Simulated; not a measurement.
# BiW2N4: a trial structure relaxed, part 3 of 3

Where does BiW2N4 go from the start given, YTi2Ga4 type (I4/mmm, No. 139)?

DFT PBE, scalar-relativistic, plane waves, PAW. The steps go on from the part before.

## Step 4: The relaxation

The input, input.yaml:

```yaml
crystal:
  lattice:
    - [-2.7535344662, 2.7535344662, 2.7195894593]
    - [2.7535344662, -2.7535344662, 2.7195894593]
    - [2.7535344662, 2.7535344662, -2.7195894593]
  atoms:
    - { symbol: Bi, position: [0.0, 0.0, 0.0] }
    - { symbol: W, position: [0.75, 0.25, 0.5] }
    - { symbol: W, position: [0.25, 0.75, 0.5] }
    - { symbol: "N", position: [0.2750341969, 0.2750341969, 0.5500683937] }
    - { symbol: "N", position: [0.2750341969, 0.7249658031, 0.0] }
    - { symbol: "N", position: [0.7249658031, 0.7249658031, 0.4499316063] }
    - { symbol: "N", position: [0.7249658031, 0.2750341969, 0.0] }
basis:
  ecutwfc: 420
kpoints:
  mp_grid: { grid: [10, 10, 10] }
hamiltonian:
  xc: pbe
scf:
  occupations: { method: gaussian, width: 0.1 }
output:
  forces: true
  stress: true
  eigenvalues: true
relax:
  adjacent_minimum: "off"
  f_tol: 0.01
  max_steps: 80
  cell: { stress_tol: 0.05 }
```

Launch:

```sh
dft run input.yaml --threads 1 --pin off --max-ram 2560MiB --backend cpu --events-out ev --progress --plain --runs-dir out
```

What it wrote:

```text
Warning: RAYON_NUM_THREADS=1 ignored (pool sized by the plan → 1); use --threads N
Engine: dft, aarch64-unknown-linux-gnu
Pseudopotentials: kind: paw
Pseudopotential: Bi, paw, valence charge 15, recommended cutoff 420 eV (normal), Bi.paw
Pseudopotential: W, paw, valence charge 14, recommended cutoff 420 eV (normal), W.paw
Pseudopotential: N, paw, valence charge 5, recommended cutoff 420 eV (normal), N.paw
Functional definition: PBE
  parameter kappa = 0.804
  parameter beta = 0.06672455060314922
  exchange = pbe_x(kappa = kappa, mu = beta*pi^2/3)
  correlation = pbe_c(beta = beta)
Crystal: 7 atoms, lattice volume = 82.479 Å³
Basis set: ecut = 420 eV, 1585 PW (Γ), exchange–correlation on 64×64×64 points (8 copies of the dense FFT grid, shifted against one another)
Bands: 39, of which v1, the nominal top of the filled ones, is band 32 counted from 1 (31 counted from 0)
Symmetry: 16 space group operations
Space group: I4/mmm (ITA 139), of the structure as read, at distance tolerance 4.4e-5 Å
k-points: 102 of 1000
Non-local potential: Bi, projectors of the file, l = 0: 2, l = 1: 2, l = 2: 2, l = 3: 2
Non-local potential: W, projectors of the file, l = 0: 3, l = 1: 2, l = 2: 2, l = 3: 1
Non-local potential: N, projectors of the file, l = 0: 2, l = 1: 2, l = 2: 1
PAW form: soft (Blöchl's): semilocal exchange-correlation on the pseudo side does not see the compensation charge
PAW one-centre angular grid: Bi, 590 points (default); XC on 64 Gauss nodes
PAW one-centre angular grid: W, 590 points (default); XC on 64 Gauss nodes
PAW one-centre angular grid: N, 110 points (default); XC on 64 Gauss nodes
Initial density: superposition of atomic densities (neutral atoms: chi_scale 0, normalization atom), corrected by the library's trained network
Initial wavefunctions: pseudopotential atomic-orbital guess
Functional: x = pbe(κ = 0.804, μ = 0.2195149727645171), c = pbe(β = 0.06672455060314922)
SCF iter   1: F=—  HF=-34691.911205 eV  |F-HF|=—  |Δ(HF+E_count)|=         —  Δρ=1.37e-2  dr2=7.94e-2  ethr=1.77e-3  ⟨swp⟩=6.0  Hψ=16465  notcnv=0
preconditioner: auto → Kerker (q_TF=auto, 2.608 Å⁻¹)  [metal: Δε(μ)=0.008 eV  Ē_g=11.884 eV  σ=0.100 eV  W_gap=0.05  n_scr=18 (ndim 8)  ℏωp=28.0 eV  f_vac=0.001  D(μ)=3.74/eV (n_scr^D=42)]
SCF iter   2: F=—  HF=-34691.900455 eV  |F-HF|=—  |Δ(HF+E_count)|=   1.08e-2  Δρ=6.77e-3  dr2=1.81e-2  ethr=1.26e-4  ⟨swp⟩=1.2  Hψ=4838  notcnv=0
SCF iter   3: F=—  HF=-34691.898475 eV  |F-HF|=—  |Δ(HF+E_count)|=   1.98e-3  Δρ=8.75e-4  dr2=4.36e-4  ethr=2.88e-5  ⟨swp⟩=2.9  Hψ=7180  notcnv=0
SCF iter   4: F=—  HF=-34691.898504 eV  |F-HF|=—  |Δ(HF+E_count)|=   2.87e-5  Δρ=1.64e-4  dr2=2.60e-5  ethr=6.91e-7  ⟨swp⟩=2.1  Hψ=5249  notcnv=0
SCF iter   5: F=—  HF=-34691.898507 eV  |F-HF|=—  |Δ(HF+E_count)|=   3.13e-6  Δρ=4.47e-5  dr2=1.76e-6  ethr=4.12e-8  ⟨swp⟩=2.1  Hψ=5811  notcnv=0
SCF iter   6: F=—  HF=-34691.898507 eV  |F-HF|=—  |Δ(HF+E_count)|=   5.89e-7  Δρ=1.15e-5  dr2=1.62e-7  ethr=2.79e-9  ⟨swp⟩=2.0  Hψ=5698  notcnv=0
SCF iter   7: F=-34691.898507 eV  HF=-34691.898507 eV  |F-HF|=8.59e-10  |Δ(HF+E_count)|=   1.26e-7  Δρ=3.46e-6  dr2=1.68e-8  ethr=1.59e-10  ⟨swp⟩=9.4  Hψ=17758  notcnv=0
SCF 1 converged in 7 iterations: F = -34691.898507 eV  dr2 = 1.68e-8
relax step   1: F+E_penalty+E_count = -34691.89850741 eV  Δ(F+E_penalty+E_count) = +0.000e0 eV  max|allowed force component| = 3.188e-3 eV/Å  Δτ_max = 0.0000 Å  P = -0.208 GPa  Ω = 82.479 Å³  (7 SCF iters, dr2 threshold 1.00e-7 eV, accepted)
Crystal: 7 atoms, lattice volume = 82.305 Å³
Initial density: handed on by an earlier stage of this run
Initial wavefunctions: those handed on with the density
iter 1 solved again at ethr=1.17e-7 eV; its pass at ethr=3.10e-3 eV (dr2=7.37e-5 eV) is discarded
SCF iter   1: F=—  HF=-34691.898864 eV  |F-HF|=—  |Δ(HF+E_count)|=         —  Δρ=3.82e-4  dr2=1.01e-4  ethr=1.17e-7  ⟨swp⟩=3.0  Hψ=22184  notcnv=0
preconditioner: auto → Kerker (q_TF=auto, 2.609 Å⁻¹)  [metal: Δε(μ)=0.004 eV  Ē_g=11.927 eV  σ=0.100 eV  W_gap=0.02  n_scr=18 (ndim 8)  ℏωp=28.1 eV  f_vac=0.000  D(μ)=3.98/eV (n_scr^D=42)]
SCF iter   2: F=—  HF=-34691.898846 eV  |F-HF|=—  |Δ(HF+E_count)|=   1.80e-5  Δρ=2.05e-4  dr2=3.46e-5  ethr=1.17e-7  ⟨swp⟩=1.1  Hψ=3987  notcnv=0
SCF iter   3: F=—  HF=-34691.898837 eV  |F-HF|=—  |Δ(HF+E_count)|=   9.20e-6  Δρ=3.34e-5  dr2=1.45e-6  ethr=5.49e-8  ⟨swp⟩=2.3  Hψ=5792  notcnv=0
iter 4 did not close the SCF: its close was put off for the readings that it lacked (scf_convergence_deferred on its scf_iter line)
SCF iter   4: F=-34691.898836 eV  HF=-34691.898836 eV  |F-HF|=7.63e-9  |Δ(HF+E_count)|=   1.04e-7  Δρ=9.20e-6  dr2=1.22e-7  ethr=2.31e-9  ⟨swp⟩=2.3  Hψ=6214  notcnv=0
iter 5 did not close the SCF: its close was put off for the readings that it lacked (scf_convergence_deferred on its scf_iter line)
SCF iter   5: F=-34691.898836 eV  HF=-34691.898836 eV  |F-HF|=1.39e-9  |Δ(HF+E_count)|=   1.54e-8  Δρ=2.66e-6  dr2=1.07e-8  ethr=1.94e-10  ⟨swp⟩=2.0  Hψ=5499  notcnv=0
SCF iter   6: F=-34691.898836 eV  HF=-34691.898836 eV  |F-HF|=4.37e-11  |Δ(HF+E_count)|=   2.09e-9  Δρ=8.82e-7  dr2=5.93e-10  ethr=1.70e-11  ⟨swp⟩=2.1  Hψ=11347  notcnv=0
SCF 2 converged in 6 iterations: F = -34691.898836 eV  dr2 = 5.93e-10
relax step   2: F+E_penalty+E_count = -34691.89883645 eV  Δ(F+E_penalty+E_count) = -3.290e-4 eV  max|allowed force component| = 7.704e-4 eV/Å  Δτ_max = 0.0004 Å  P = +0.245 GPa  Ω = 82.305 Å³  energy of the carried Pulay correction = +5.100e-4 eV  (6 SCF iters, dr2 threshold 4.25e-7 eV, rejected (line search))
Crystal: 7 atoms, lattice volume = 82.390 Å³
iter 1 solved again at ethr=4.78e-8 eV; its pass at ethr=3.10e-3 eV (dr2=3.01e-5 eV) is discarded
SCF iter   1: F=—  HF=-34691.898874 eV  |F-HF|=—  |Δ(HF+E_count)|=         —  Δρ=2.54e-4  dr2=4.19e-5  ethr=4.78e-8  ⟨swp⟩=3.0  Hψ=22212  notcnv=0
preconditioner: auto → Kerker (q_TF=auto, 2.609 Å⁻¹)  [metal: Δε(μ)=0.006 eV  Ē_g=11.926 eV  σ=0.100 eV  W_gap=0.04  n_scr=18 (ndim 8)  ℏωp=28.0 eV  f_vac=0.000  D(μ)=3.90/eV (n_scr^D=42)]
SCF iter   2: F=—  HF=-34691.898870 eV  |F-HF|=—  |Δ(HF+E_count)|=   3.79e-6  Δρ=1.37e-4  dr2=1.46e-5  ethr=4.78e-8  ⟨swp⟩=1.1  Hψ=3988  notcnv=0
SCF iter   3: F=—  HF=-34691.898869 eV  |F-HF|=—  |Δ(HF+E_count)|=   1.54e-6  Δρ=2.15e-5  dr2=5.66e-7  ethr=2.32e-8  ⟨swp⟩=2.5  Hψ=6295  notcnv=0
SCF iter   4: F=—  HF=-34691.898859 eV  |F-HF|=—  |Δ(HF+E_count)|=   9.65e-6  Δρ=5.42e-6  dr2=4.41e-8  ethr=8.98e-10  ⟨swp⟩=2.6  Hψ=6102  notcnv=0
SCF iter   5: F=—  HF=-34691.898859 eV  |F-HF|=—  |Δ(HF+E_count)|=   4.32e-9  Δρ=1.62e-6  dr2=3.84e-9  ethr=7.00e-11  ⟨swp⟩=2.0  Hψ=5475  notcnv=0
SCF iter   6: F=—  HF=-34691.898859 eV  |F-HF|=—  |Δ(HF+E_count)|=   1.06e-9  Δρ=5.07e-7  dr2=2.07e-10  ethr=6.09e-12  ⟨swp⟩=2.0  Hψ=6067  notcnv=0
SCF iter   7: F=-34691.898859 eV  HF=-34691.898859 eV  |F-HF|=1.46e-11  |Δ(HF+E_count)|=  4.37e-11  Δρ=1.39e-7  dr2=2.83e-11  ethr=1.00e-12  ⟨swp⟩=5.0  Hψ=14824  notcnv=0
SCF 3 converged in 7 iterations: F = -34691.898859 eV  dr2 = 2.83e-11
relax step   3: F+E_penalty+E_count = -34691.89885922 eV  Δ(F+E_penalty+E_count) = -3.518e-4 eV  max|allowed force component| = 6.736e-4 eV/Å  Δτ_max = 0.0005 Å  P = +0.007 GPa  Ω = 82.390 Å³  energy of the carried Pulay correction = +2.607e-4 eV  (7 SCF iters, accepted)
Initial wavefunctions: pseudopotential atomic-orbital guess (no wavefunctions were taken with the density)
iter 1 solved again at ethr=8.07e-8 eV; its pass at ethr=3.10e-3 eV (dr2=5.09e-5 eV) is discarded
SCF iter   1: F=—  HF=-34691.898561 eV  |F-HF|=—  |Δ(HF+E_count)|=         —  Δρ=7.39e-6  dr2=9.40e-9  ethr=8.07e-8  ⟨swp⟩=4.0  Hψ=29297  notcnv=0
eigensolver tolerance schedule: the retry pair's looser diagonalisation over-reported the residual by 5408.68 of it (diagonalisation noise at 0.16 of the residual, at the tolerance the schedule requests for it); recorded, not acted on — ethr = c·dr2/N_el stays at c = 1.0e-1
preconditioner: auto → Kerker (q_TF=auto, 2.609 Å⁻¹)  [metal: Δε(μ)=0.006 eV  Ē_g=11.926 eV  σ=0.100 eV  W_gap=0.03  n_scr=18 (ndim 8)  ℏωp=28.0 eV  f_vac=0.000  D(μ)=3.91/eV (n_scr^D=42)]
SCF iter   2: F=—  HF=-34691.898556 eV  |F-HF|=—  |Δ(HF+E_count)|=   4.69e-6  Δρ=3.60e-6  dr2=1.33e-9  ethr=1.49e-11  ⟨swp⟩=3.5  Hψ=10148  notcnv=0
SCF iter   3: F=—  HF=-34691.898556 eV  |F-HF|=—  |Δ(HF+E_count)|=   4.42e-9  Δρ=7.44e-7  dr2=8.05e-11  ethr=2.12e-12  ⟨swp⟩=2.0  Hψ=5860  notcnv=0
iter 4 did not close the SCF: its close was put off for the readings that it lacked (scf_convergence_deferred on its scf_iter line)
SCF iter   4: F=-34691.898556 eV  HF=-34691.898556 eV  |F-HF|=2.91e-11  |Δ(HF+E_count)|=  1.82e-10  Δρ=1.05e-7  dr2=3.55e-12  ethr=1.00e-12  ⟨swp⟩=1.0  Hψ=3978  notcnv=0
iter 5 did not close the SCF: its close was put off for the readings that it lacked (scf_convergence_deferred on its scf_iter line)
SCF iter   5: F=-34691.898556 eV  HF=-34691.898556 eV  |F-HF|=7.28e-12  |Δ(HF+E_count)|=  1.46e-11  Δρ=1.77e-8  dr2=3.23e-13  ethr=1.00e-12  ⟨swp⟩=1.0  Hψ=3978  notcnv=0
iter 6 did not close the SCF: its close was put off for the readings that it lacked (scf_convergence_deferred on its scf_iter line)
SCF iter   6: F=-34691.898556 eV  HF=-34691.898556 eV  |F-HF|=7.28e-12  |Δ(HF+E_count)|=  7.28e-12  Δρ=5.16e-9  dr2=1.78e-14  ethr=1.00e-12  ⟨swp⟩=1.0  Hψ=3978  notcnv=0
iter 7 did not close the SCF: its close was put off for the readings that it lacked (scf_convergence_deferred on its scf_iter line)
SCF iter   7: F=-34691.898556 eV  HF=-34691.898556 eV  |F-HF|=1.46e-11  |Δ(HF+E_count)|=  2.18e-11  Δρ=2.33e-9  dr2=5.53e-15  ethr=1.00e-12  ⟨swp⟩=1.0  Hψ=3978  notcnv=0
SCF iter   8: F=-34691.898556 eV  HF=-34691.898556 eV  |F-HF|=1.46e-11  |Δ(HF+E_count)|=  2.18e-11  Δρ=4.97e-10  dr2=3.03e-16  ethr=1.00e-12  ⟨swp⟩=1.3  Hψ=8461  notcnv=0
SCF 4 converged in 8 iterations: F = -34691.898556 eV  dr2 = 3.03e-16
relax step   4: F+E_penalty+E_count = -34691.89855638 eV  Δ(F+E_penalty+E_count) = +3.028e-4 eV  max|allowed force component| = 6.718e-4 eV/Å  Δτ_max = 0.0000 Å  P = +0.003 GPa  Ω = 82.390 Å³  stress off target by 7.34e-3 GPa  SCF on the basis re-selected at this cell (its energy is not comparable with the rows above)  (8 SCF iters)
basis re-selected at this cell: Δ(F+E_penalty+E_count) = +3.028e-4 eV, ΔP = -0.005 GPa vs the last step (what re-selecting the basis moved, of the pressure what is left beyond the Pulay correction that the steps carried, after the strain that the cell walked since its last selection, with what the two solves' SCF thresholds leave and, on support functions, any second-order correction that the steps lacked; it is no measure of the basis error at this ecutwfc). This SCF's stress stands 7.34e-3 GPa from its target on what of the cell is left free (relax.cell.stress_tol is 5.00e-2 GPa) and its largest allowed force component is 6.72e-4 eV/Å (relax.f_tol is 1.00e-2 eV/Å): within both
SCF converged after 8 iterations
Free energy (F): -34691.898556 eV
Harris-Foulkes:  -34691.898556 eV  (|F-HF|=1.46e-11)
Internal energy: -34691.879021 eV  (E = F + TS)
E sigma→0 (E₀):  -34691.888789 eV
Entropy (-TS):   -0.019535 eV (-2.791 meV/atom)
Fermi energy:    16.877750 eV
--- Per-component energies (eV) ---
  E_band       = -188.695475
  E_kinetic    = 1711.418159
  E_local      = -3222.529652  (includes V_loc(G=0)·N_el)
  E_nonlocal   = 753.795261
  E_hartree    = 1051.418242
  E_xc         = -920.187555
  E_vxc        = -920.843160  (∫ρ·V_xc dr)
  E_paw        = -28297.487590  (= ΣΔE_a)
  E_vpaw       = -613.372319  (= ΣTr[D̂ρ^β])
  E_aug_tail   = -0.000248  (compensation charges beyond the density's cutoff)
  E_ewald      = -5768.305639
  E_smearing   = -0.019535  (= −TS)
  E_closure    = 0.000000  (closes the sum)
  Σ components = -34691.898556   (vs F -34691.898556, Δ=0.00e0)
--- Forces (eV/Å), atoms counted from 1 ---
  atom   1  Bi     0.00000000    -0.00000000     0.00000000
  atom   2  W      0.00000000     0.00000000     0.00000000
  atom   3  W     -0.00000000     0.00000000     0.00000000
  atom   4  N      0.00067182     0.00067182     0.00000000
  atom   5  N     -0.00067182     0.00067182    -0.00000000
  atom   6  N     -0.00067182    -0.00067182     0.00000000
  atom   7  N      0.00067182    -0.00067182     0.00000000
  max |Σ_I F_I| component: 1.39e-17 eV/Å
--- Stress (GPa, compression-positive) ---
        0.007336       0.000000       0.000000
        0.000000       0.007336       0.000000
        0.000000       0.000000      -0.005948
  P = ⅓ Tr σ = 0.0029 GPa (0.029 kbar)
--- Band table (eV; the first three rows and the last of 102) ---
  k-point 0: bands = ["-58.4180", "-58.3520", "-23.1363", "-22.5880", "-22.5880", "-22.4958", "-22.4958", "-22.1937", "-6.7974", "-6.6623", "-6.5048", "-6.5048", "-6.4720", "-1.0861", "2.0876", "2.0876", "3.0504", "7.4791", "10.7381", "10.7381", "11.7818", "12.1772", "12.2787", "12.2787", "13.1247", "15.0163", "15.0163", "15.5077", "15.7422", "15.7614", "15.9950", "16.6316", "16.7610", "16.7610", "17.0978", "17.2067", "17.3871", "18.1043", "18.1043"]
  k-point 1: bands = ["-58.4180", "-58.3520", "-23.1368", "-22.5913", "-22.5879", "-22.4959", "-22.4935", "-22.1935", "-6.7955", "-6.6621", "-6.5058", "-6.5043", "-6.4721", "-1.0037", "2.0409", "2.1354", "2.9852", "7.5424", "10.6431", "10.7424", "11.6496", "11.9885", "12.0228", "12.3343", "13.4691", "14.3383", "14.6343", "15.1807", "15.3950", "16.2015", "16.2986", "16.4423", "16.7620", "17.1781", "17.2031", "17.7486", "17.7761", "18.1053", "18.5322"]
  k-point 2: bands = ["-58.4179", "-58.3521", "-23.1379", "-22.5998", "-22.5876", "-22.4962", "-22.4873", "-22.1930", "-6.7905", "-6.6618", "-6.5087", "-6.5030", "-6.4723", "-0.7618", "1.9014", "2.2655", "2.7982", "7.7080", "10.5740", "10.7522", "11.2810", "11.3825", "11.6444", "12.4418", "13.6793", "14.1043", "14.1203", "14.3808", "15.0666", "16.1656", "16.2987", "16.8823", "16.9365", "17.1990", "17.5749", "18.1038", "18.8207", "18.8598", "19.0888"]
  k-point 101: bands = ["-58.4173", "-58.3527", "-23.1473", "-22.6181", "-22.6181", "-22.4729", "-22.4729", "-22.1896", "-6.7527", "-6.6657", "-6.4949", "-6.4949", "-6.4877", "0.9681", "1.7050", "1.7050", "4.5124", "5.2840", "8.1555", "8.4925", "9.3871", "9.3871", "10.8095", "12.9614", "14.5456", "14.5456", "14.5700", "14.7744", "14.7744", "16.6206", "16.7990", "16.9074", "18.4778", "20.1341", "20.8341", "20.8341", "21.2100", "21.2100", "21.3511"]
--- Relaxed structure (3 steps of the walk, 2 accepted, 1 SCFs on fresh bases) ---
  F+E_penalty+E_count = -34691.89855638 eV   max|allowed force component| = 6.718e-4 eV/Å   (the final SCF, on the basis selected at the relaxed cell)
  cell:  # Å, volume = 82.3897 Å³
    - [-2.7530285798679532, 2.7530285798679532, 2.717637982310978]
    - [2.7530285798679532, -2.7530285798679532, 2.717637982310978]
    - [2.7530285798679532, 2.7530285798679532, -2.717637982310978]
  atoms:
    - { symbol: Bi, position: [5.6249895013856855e-21, 1.406247375346411e-21, 7.0312368767321e-21] }
    - { symbol: W, position: [0.7500000000000001, 0.24999999999999994, 0.5000000000000001] }
    - { symbol: W, position: [0.24999999999999994, 0.7500000000000001, 0.5000000000000001] }
    - { symbol: N, position: [0.27510411702655785, 0.27510411702655785, 0.5502082340531156] }
    - { symbol: N, position: [0.27510411702655774, 0.7248958829734422, 0.0] }
    - { symbol: N, position: [0.7248958829734422, 0.7248958829734422, 0.4497917659468844] }
    - { symbol: N, position: [0.7248958829734422, 0.27510411702655774, 0.0] }
```

Run time: 2.4 min. Hardware: 1 thread of Arm Neoverse N1, shared host; peak memory 0.53 GiB.

Step by step:

```
step  E - E(step 1) (eV/cell)  largest force component (eV/Å)  pressure (GPa)  volume (Å³)
   1                   0.0000                          0.0032           -0.21        82.48
   2                  -0.0003                          0.0008            0.25        82.30
   3                  -0.0004                          0.0007            0.01        82.39
   4                   0.0000                          0.0007            0.00        82.39
```

Step 1 is the start. Step 4 repeats the geometry before it on a plane-wave basis chosen anew for that cell, so its energy need not be comparable with the rows above. Step 2 was tried and not accepted.

Lengths and angles in the start's conventional setting:

|  | before | after | change |
| --- | --- | --- | --- |
| a (Å) | 5.507 | 5.506 | 0.0 % |
| b (Å) | 5.507 | 5.506 | 0.0 % |
| c (Å) | 5.439 | 5.435 | -0.1 % |
| volume (Å³/atom) | 11.78 | 11.77 | -0.1 % |
| shortest distance (Å) | 2.142 | 2.142 | 0.0 % |
| space group (0.01 Å) | I4/mmm | I4/mmm | same |

The run keeps the 16 symmetry operations of the start, so it could not have lowered the symmetry.

## Step 5: Variant: ecutrho_ratio 12, mixing.algorithm broyden, mixing.beta 0.7, mixing.ndim 4, n_extra_bands 16

The input, input.yaml:

```yaml
crystal:
  lattice:
    - [-2.7530285799, 2.7530285799, 2.7176379823]
    - [2.7530285799, -2.7530285799, 2.7176379823]
    - [2.7530285799, 2.7530285799, -2.7176379823]
  atoms:
    - { symbol: Bi, position: [0.0, 0.0, 0.0] }
    - { symbol: W, position: [0.75, 0.25, 0.5] }
    - { symbol: W, position: [0.25, 0.75, 0.5] }
    - { symbol: "N", position: [0.275104117, 0.275104117, 0.5502082341] }
    - { symbol: "N", position: [0.275104117, 0.724895883, 0.0] }
    - { symbol: "N", position: [0.724895883, 0.724895883, 0.4497917659] }
    - { symbol: "N", position: [0.724895883, 0.275104117, 0.0] }
basis:
  ecutwfc: 420
  ecutrho_ratio: 12
kpoints:
  mp_grid: { grid: [10, 10, 10] }
hamiltonian:
  xc: pbe
scf:
  occupations: { method: gaussian, width: 0.1 }
  mixing: { algorithm: broyden, beta: 0.7, ndim: 4 }
  n_extra_bands: 16
output:
  forces: true
  eigenvalues: true
  stress: true
```

Launch:

```sh
dft run input.yaml --threads 1 --pin off --max-ram 2560MiB --backend cpu --events-out ev --progress --plain --runs-dir out
```

What it wrote, cut to the lines that bear on the results:

```text
Warning: RAYON_NUM_THREADS=1 ignored (pool sized by the plan → 1); use --threads N
scf.n_extra_bands = 16 over 32 filled bands (N_el = 63.0): the run solves 48 bands
[...]
[... 4 set-up lines as earlier in the session ...]
[...]
  atom   4  N      0.00066493     0.00066493     0.00000000
  atom   5  N     -0.00066493     0.00066493     0.00000000
  atom   6  N     -0.00066493    -0.00066493    -0.00000000
  atom   7  N      0.00066493    -0.00066493    -0.00000000
[...]
--- Stress (GPa, compression-positive) ---
        0.007418       0.000000       0.000000
        0.000000       0.007418       0.000000
        0.000000       0.000000      -0.005961
  P = ⅓ Tr σ = 0.0030 GPa (0.030 kbar)
--- Band table (eV; the first three rows and the last of 102) ---
[...]
```

Run time: 40 s. Hardware: 1 thread of Arm Neoverse N1, shared host; peak memory 0.7 GiB.

```csv
run,ending,energy change,pressure (GPa),gap (eV),force (eV/Å),cycles,time
step 4,converged,0,0.0,0.00,0.00,-,2.4 min
variant,converged,0.0 meV/atom,0.0,0.00,0.00,8,40 s
```

Changing the numerical grids, mixing and band count leaves the energy as it was (0.0 meV/atom).

## Step 6: Results

What follows sums up all 3 parts. Changes of volume or cell count from the first structure of part 1.

Formation energies count from the elements, computed with the same settings in runs not shown here.

| quantity | value |
| --- | --- |
| cell (conventional) | a = 5.506 Å, b = 5.506 Å, c = 5.435 Å, α = 90.00°, β = 90.00°, γ = 90.00° |
| space group | I4/mmm (No. 139) |
| volume | 11.77 Å³/atom |
| gap on the mesh | none (metal) |
| formation energy from the elements | +1.480 eV/atom |

The space group stayed I4/mmm, and from the first guess the volume went from 12.74 to 11.77 Å³/atom. The formation energy of +1.48 eV/atom is positive, so the elements lie lower than this structure; another structure of the compound can lie lower. Spin-orbit coupling is left out for Bi, W. Spin polarisation is off in the runs that give these values; a magnetic solution could lie lower.
